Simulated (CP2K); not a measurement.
# GFN2-xTB run of SnSi2H8O (SMILES [SiH3][SiH2][O][SnH3])

Aim: the energy change on altering one bond length of SnSi2H8O at GFN2-xTB, from 2 runs. 

Program for the calculation: CP2K 2026.2.

**1. The structure to begin with**

SnSi2H8O has 12 atoms, charge 0, and is taken as a singlet. As SMILES, `[SiH3][SiH2][O][SnH3]`. Geometry: a rough force-field guess. This is one conformer, not always the lowest.

Bond lengths: Si1–Si2 2.175 Å, Si2–O3 1.694 Å, O3–Sn4 2.061 Å, Si1–H5 1.522 Å, Si1–H6 1.464 Å, Si1–H7 1.463 Å, Si2–H8 1.473 Å, Si2–H9 1.474 Å, Sn4–H10 1.693 Å, Sn4–H11 1.767 Å, Sn4–H12 1.737 Å. Some angles: Si1–Si2–O3 108.6°, Si2–O3–Sn4 106.5°, Si1–Si2–H8 110.9°, Si1–Si2–H9 107.3°, O3–Si2–H8 108.0°, O3–Si2–H9 109.6°, Si2–Si1–H5 109.7°, Si2–Si1–H6 112.9°, Si2–Si1–H7 111.0°, O3–Sn4–H10 109.9°.

**2. The energy at GFN2-xTB**

Input file qs.inp:

```
&GLOBAL
   PROJECT qs
   RUN_TYPE ENERGY
   PRINT_LEVEL MEDIUM
&END GLOBAL

&FORCE_EVAL
   METHOD Quickstep
   &DFT
      CHARGE 0
      MULTIPLICITY 1
      &QS
         METHOD XTB
         EPS_DEFAULT 1.0E-10
         &XTB
            GFN_TYPE TBLITE
            &TBLITE
               METHOD GFN2
            &END TBLITE
            CHECK_ATOMIC_CHARGES F
         &END XTB
      &END QS
      ! isolated system
      &POISSON
         PERIODIC NONE
         POISSON_SOLVER ANALYTIC
      &END POISSON
      &SCF
         SCF_GUESS ATOMIC
         EPS_SCF 1.0E-06
         MAX_SCF 150
         ADDED_MOS 2
         &DIAGONALIZATION
            ALGORITHM STANDARD
         &END DIAGONALIZATION
         &MIXING
            METHOD DIRECT_P_MIXING
            ALPHA 0.4
         &END MIXING
         &SMEAR ON
            METHOD FERMI_DIRAC
            ELECTRONIC_TEMPERATURE [K] 300
         &END SMEAR
      &END SCF
      &PRINT
         &MOMENTS
            PERIODIC F
            REFERENCE COM
            MAX_MOMENT 1
         &END MOMENTS
         &MO ON
            ENERGIES T
            OCCUPATION_NUMBERS T
            NDIGITS 6
            &EACH
               QS_SCF 0
            &END EACH
            ADD_LAST NUMERIC
         &END MO
         &HIRSHFELD OFF
         &END HIRSHFELD
      &END PRINT
   &END DFT
   &SUBSYS
      &CELL
         ABC [angstrom] 17.4 13.8 14.2
         PERIODIC NONE
      &END CELL
      &COORD
         UNIT bohr
         Si    -4.3820859     1.1903385     1.2003540
         Si    -0.9263437    -0.5398948    -0.1965315
         O      1.5405047     1.3628705     0.5432963
         Sn     4.7477479    -0.4295347    -0.7511661
         H     -4.7645665     3.7467600    -0.0627389
         H     -4.3412678     1.6217630     3.9328980
         H     -6.5906088    -0.3333477     0.5368712
         H     -1.0028777    -0.8118263    -2.9663031
         H     -0.6396723    -2.9870901     1.1024662
         H      7.3327043     1.3116589    -0.0309915
         H      4.8125655    -3.4164359     0.7422844
         H      4.3592202    -0.8199522    -3.9861883
      &END COORD
      &TOPOLOGY
         &CENTER_COORDINATES
         &END CENTER_COORDINATES
      &END TOPOLOGY
   &END SUBSYS
&END FORCE_EVAL
```

On the command line:

```
OMP_NUM_THREADS=1 cp2k.psmp qs.inp > qs.out
```

The log of the run:

```text
CP2K| version string:                                       CP2K version 2026.2
[...]
 GLOBAL| Method name                                                        CP2K
[...]
 GLOBAL| Run type                                                         ENERGY
[...]
                             - Atoms:                                         12
[...]
                             - Spherical basis functions:                     39
[...]
 Number of electrons:                                                         26
[...]
  *** SCF run converged in    21 steps ***
[...]
  Fermi energy:                                                -0.27873779442047
[...]
 TB_DIPOLE| Moment [Debye]          1.73891984      -1.69399422      -0.97351674
 TB_DIPOLE| Derivative [a.u.]       0.00000000       0.00000000       0.00000000
[...]
 ENERGY| Total FORCE_EVAL ( QS ) energy [hartree]            -13.698866623678098
[...]
```

It took 0.44 s on 1 thread of Arm Neoverse N1, shared host; peak memory 0.14 GiB.

**3. The distorted shape, same level**

Input file molecule.inp:

```
&GLOBAL
  PROJECT molecule
  RUN_TYPE ENERGY
  PRINT_LEVEL MEDIUM
&END GLOBAL

&FORCE_EVAL
  METHOD QS
  &DFT
    ! Quickstep
    &QS
      METHOD XTB
      EPS_DEFAULT 1.0E-10
      &XTB
        GFN_TYPE TBLITE
        &TBLITE
          METHOD GFN2
        &END TBLITE
        CHECK_ATOMIC_CHARGES F
      &END XTB
    &END QS
    ! isolated system
    &POISSON
      PERIODIC NONE
      POISSON_SOLVER ANALYTIC
    &END POISSON
    &SCF
      SCF_GUESS ATOMIC
      EPS_SCF 1.0E-06
      MAX_SCF 150
      ADDED_MOS 2
      &DIAGONALIZATION
        ALGORITHM STANDARD
      &END DIAGONALIZATION
      &MIXING
        METHOD DIRECT_P_MIXING
        ALPHA 0.4
      &END MIXING
      &SMEAR ON
        METHOD FERMI_DIRAC
        ELECTRONIC_TEMPERATURE [K] 300
      &END SMEAR
    &END SCF
    &PRINT
      &MOMENTS
        PERIODIC F
        REFERENCE COM
        MAX_MOMENT 1
      &END MOMENTS
      &MO ON
        ENERGIES T
        OCCUPATION_NUMBERS T
        NDIGITS 6
        &EACH
          QS_SCF 0
        &END EACH
        ADD_LAST NUMERIC
      &END MO
      &HIRSHFELD OFF
      &END HIRSHFELD
    &END PRINT
  &END DFT
  ! structure
  &SUBSYS
    &CELL
      ABC 17.4 13.8 14.2
      PERIODIC NONE
    &END CELL
    &COORD
      UNIT bohr
      Si    -4.3667772     1.2447305     1.7543745
      Si    -0.9110351    -0.4855028     0.3574889
      O      1.5558134     1.4172625     1.0973167
      Sn     4.7630566    -0.3751428    -0.1971457
      H     -4.7492578     3.8011520     0.4912815
      H     -4.3259592     1.6761549     4.4869185
      H     -6.5753002    -0.2789557     1.0908916
      H     -1.0028777    -0.8118263    -2.9663031
      H     -0.6243636    -2.9326981     1.6564867
      H      7.3480130     1.3660509     0.5230289
      H      4.8278742    -3.3620439     1.2963049
      H      4.3745289    -0.7655602    -3.4321678
    &END COORD
    &TOPOLOGY
      &CENTER_COORDINATES
      &END CENTER_COORDINATES
    &END TOPOLOGY
  &END SUBSYS
&END FORCE_EVAL
```

On the command line:

```
OMP_NUM_THREADS=1 cp2k.psmp -i molecule.inp -o molecule.out
```

The log of the run:

```text
CP2K| version string:                                       CP2K version 2026.2
[...]
 GLOBAL| Method name                                                        CP2K
[...]
 GLOBAL| Run type                                                         ENERGY
[...]
                             - Atoms:                                         12
[...]
                             - Spherical basis functions:                     39
[...]
 Number of electrons:                                                         26
[...]
  *** SCF run converged in    20 steps ***
[...]
  Fermi energy:                                                -0.27773531373882
[...]
 TB_DIPOLE| Moment [Debye]          1.56520957      -1.63071377      -0.41104513
 TB_DIPOLE| Derivative [a.u.]       0.00000000       0.00000000       0.00000000
[...]
 ENERGY| Total FORCE_EVAL ( QS ) energy [hartree]            -13.684961303376294
[...]
```

Wall time 0.44 s (1 thread of Arm Neoverse N1, shared host); peak memory 0.14 GiB.

**4. Results**

At GFN2-xTB:

| quantity | value |
| --- | --- |
| first shape: total energy | -13.69887 Eh |
| first shape: dipole moment (from atomic charges alone) | 2.62 D |
| first shape: HOMO energy | -9.87 eV |
| first shape: LUMO energy | -6.69 eV |
| first shape: HOMO–LUMO gap | 3.18 eV |
| distorted shape: total energy | -13.68496 Eh |
| distorted shape: dipole moment (from atomic charges alone) | 2.30 D |
| distorted shape: HOMO energy | -9.94 eV |
| distorted shape: LUMO energy | -6.66 eV |
| distorted shape: HOMO–LUMO gap | 3.28 eV |
| energy change with the Si2–H8 bond stretched from 1.473 to 1.768 Å | 0.378 eV |

In words: With the Si2–H8 bond stretched from 1.473 to 1.768 Å the energy rises by 0.38 eV (36.5 kJ/mol). The first shape isn't relaxed at this level, so the change isn't measured from a minimum. The dipole (first shape) comes from point charges on the atoms alone, without atomic dipoles, so it is partial. The dipole (distorted shape) comes from point charges on the atoms alone, without atomic dipoles, so it is partial.
